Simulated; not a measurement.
# CH2FNSi (SMILES FC1=N[SiH2]1) at r2SCAN/6-311+G(d,p)

Aim: the vertical electron affinity of CH2FNSi at r2SCAN/6-311+G**, from 2 runs. 

Program for the calculation: unnamed code.

93 further runs of the same task are left out: 93 set aside as unsound or not needed.

**1. The system as given**

The species is CH2FNSi (6 atoms), meant as a singlet with charge 0. SMILES: `FC1=N[SiH2]1`. Geometry: relaxed at PBE0-D4/def2-TZVP.

Bond lengths: F1–C2 1.313 Å, C2–N3 1.261 Å, C2–Si4 1.766 Å, N3–Si4 1.801 Å, Si4–H5 1.477 Å, Si4–H6 1.477 Å. Angles: F1–C2–N3 128.8°, F1–C2–Si4 160.4°, N3–C2–Si4 70.8°, C2–N3–Si4 67.8°, C2–Si4–N3 41.4°, C2–Si4–H5 122.2°, C2–Si4–H6 122.2°, N3–Si4–H5 118.8°, N3–Si4–H6 118.8°, H5–Si4–H6 113.7°.

**2. A single-point energy at r2SCAN/6-311+G(d,p)**

File molecule.yaml:

```yaml
crystal:
  periodic: [false, false, false]
  atoms:
    - {symbol: F, position_ang: [1.423100, -1.608300, 0.851500]}
    - {symbol: C, position_ang: [0.513000, -0.815400, 0.333600]}
    - {symbol: N, position_ang: [-0.624100, -1.110900, -0.124500]}
    - {symbol: Si, position_ang: [-0.284400, 0.654600, -0.233900]}
    - {symbol: H, position_ang: [0.001700, 1.243400, -1.557500]}
    - {symbol: H, position_ang: [-0.987300, 1.572700, 0.684600]}
basis:
  gaussian:
    orbitals: 6-311+G_st__st_-spherical.json
hamiltonian:
  xc: {name: r2SCAN}
accuracy: high
output: {orbitals: {seedname: orbitals}}
```

The basis set 6-311+G** is read from a file made from the Basis Set Exchange's data (not shown).

Launch:

```bash
$ dft run molecule.yaml --threads 1 --pin off --max-ram 3480MiB --events-out events.jsonl --progress --plain --runs-dir runs
```

What it wrote:

```text
Warning: RAYON_NUM_THREADS=1 ignored (pool sized by the plan → 1); use --threads N
Functional definition: r2SCAN
  name "r2SCAN"
  parameter k0 = 0.174
  parameter k1 = 0.065
  parameter a1 = 4.9479
  exchange = r2scan_x(k0 = k0, k1 = k1, a1 = a1)
  correlation = r2scan_c
1948 factors; integrals over basis functions are off by at most 3.8e-9 eV
mean field evaluation 1: about -13142.6752 eV, gradient 6.1e1 eV
mean field evaluation 2: about -13094.1899 eV, gradient 1.3e2 eV
mean field evaluation 4: about -13150.1711 eV, gradient 1.4e1 eV
mean field evaluation 8: about -13150.5643 eV, gradient 3.9e-1 eV
mean field evaluation 16: about -13150.5645 eV, gradient 1.7e-5 eV
mean field -13150.56454174 eV, -483.2743331361 hartree, gradient 6.7e-8 eV, S^2 0.000000; 0 other end points of the search recorded, 0 dependent functions left out
reference -13150.56454337 eV, -483.2743331961 hartree; 19, 19 occupied and 89, 89 virtual orbitals, 1948 factors
Total energy: -13150.56454337 eV, -483.2743331961 hartree
```

Run time: 12 s. Hardware: 1 thread of Arm Neoverse V1, shared host; peak memory 0.31 GiB.

**3. The doublet anion, same level**

File input.yaml:

```yaml
crystal:
  periodic: [false, false, false]
  atoms:
    - {symbol: F, position_ang: [1.423100, -1.608300, 0.851500]}
    - {symbol: C, position_ang: [0.513000, -0.815400, 0.333600]}
    - {symbol: "N", position_ang: [-0.624100, -1.110900, -0.124500]}
    - {symbol: Si, position_ang: [-0.284400, 0.654600, -0.233900]}
    - {symbol: H, position_ang: [0.001700, 1.243400, -1.557500]}
    - {symbol: H, position_ang: [-0.987300, 1.572700, 0.684600]}
basis:
  gaussian: {orbitals: 6-311+G_st__st_-spherical.json}
total_charge: -1
magnetization: {spin_polarized: true, initial_magnetization: 1}
hamiltonian: {xc: r2scan}
accuracy: high
output: {orbitals: {seedname: orbitals}}
```

The basis set 6-311+G** is read from a file made from the Basis Set Exchange's data (not shown).

Launch:

```bash
$ dft run input.yaml --threads 1 --pin off --max-ram 3480MiB --events-out events.jsonl --progress --plain --runs-dir runs
```

What it wrote:

```text
Warning: RAYON_NUM_THREADS=1 ignored (pool sized by the plan → 1); use --threads N
[... 7 set-up lines as earlier in the session ...]
1947 factors; integrals over basis functions are off by at most 3.8e-9 eV
mean field evaluation 1: about -13142.1943 eV, gradient 4.5e1 eV
mean field evaluation 2: about -13095.6453 eV, gradient 1.1e2 eV
mean field evaluation 4: about -13149.2909 eV, gradient 1.6e1 eV
mean field evaluation 8: about -13150.3122 eV, gradient 8.5e-2 eV
mean field evaluation 16: about -13150.3123 eV, gradient 4.9e-4 eV
mean field evaluation 32: about -13149.4079 eV, gradient 4.4e0 eV
mean field -13150.31227837 eV, -483.2650626285 hartree, gradient 8.5e-8 eV, S^2 0.753968; 8 other end points of the search recorded, 0 dependent functions left out
reference -13150.31229250 eV, -483.2650631477 hartree; 20, 19 occupied and 88, 89 virtual orbitals, 1947 factors
Total energy: -13150.31229250 eV, -483.2650631477 hartree
```

Run time: 40 s. Hardware: 1 thread of Arm Neoverse V1, shared host; peak memory 0.48 GiB.

**4. Results**

At r2SCAN/6-311+G**:

| quantity | value |
| --- | --- |
| singlet CH2FNSi: total energy | -483.27433 Eh |
| singlet CH2FNSi: HOMO energy | -6.62 eV |
| singlet CH2FNSi: LUMO energy | -1.77 eV |
| singlet CH2FNSi: HOMO–LUMO gap | 4.86 eV |
| doublet anion: total energy | -483.26506 Eh |
| doublet anion: HOMO energy (highest over α and β) | 2.23 eV |
| doublet anion: LUMO energy (lowest over α and β) | 3.24 eV |
| doublet anion: ⟨S²⟩ | 0.754 |
| vertical electron affinity (to the doublet anion) | -0.252 eV |

**Reading.** The anion lies 0.25 eV (24.3 kJ/mol) above the neutral: the electron isn't bound at this level, and such a value depends on the basis. The HOMO (doublet anion) lies at positive energy, 2.23 eV, as semi-local functionals often give for anions; only total energies tell whether the electron is bound.
